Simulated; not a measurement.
Crystal: ScCl.

```
Sc Cl
1.0
     3.76161    0.00000    0.00000
    -1.88080    3.25765    0.00000
     0.00000    0.00000    4.83119
Sc Cl
1 1
Direct
  0.00000 0.00000 0.50000
  0.00000 0.00000 0.00000
```

The cell was built by a generator and needn't be a form met in nature.

```yaml
Program: an electronic-structure code
Task: single point
Functional: PBE
Potentials_or_basis: all-electron LAPW, scalar-relativistic
Cutoff: 254 eV (chosen from the basis error)
Basis_error_allowed: 0.001 eV/atom
k_mesh: 8 × 8 × 6
Occupations: fermi-dirac, width 0.05 eV
Spin: no spin polarisation
```

On this cell: pressure -1.4 GPa; largest force under 0.003 eV/Å; band gap on the k mesh none (metal or under the smearing width).

The same run follows on a disturbed copy (atoms moved at random, drawn with an rms of 0.05 Å):

```
Sc Cl
1.0
     3.76161    0.00000    0.00000
    -1.88080    3.25765    0.00000
     0.00000    0.00000    4.83119
Sc Cl
1 1
Direct
  0.97898 0.98575 0.50416
  0.97823 0.98953 0.00049
```

What does the disturbed cell give?

The energy (extrapolated to zero smearing) moves by +0.7 meV/atom; pressure -1.4 GPa; largest force 0.149 eV/Å; band gap on the k mesh none (metal or under the smearing width).

Forces in eV/Å, atoms in the order of the input:
```
Sc  -0.002  0.002 -0.149
Cl   0.002 -0.002  0.149
```

Stress tensor (GPa, compression positive):
```
-3.48  0.00  0.00
 0.00 -3.48  0.00
 0.00  0.00  2.90
```

Timing: of two timed runs behind this (PBE single point; inputs of 2 atoms), the shorter took 9.5 s of wall time and the longer 71 s, on one thread of Arm Neoverse V2. Launch command: `dft run input.yaml --threads 1 --pin off --max-ram 3072MiB --backend cpu --events-out ev --progress --plain --runs-dir out`. The hosts were shared, so the times are rough. The program was a development build.
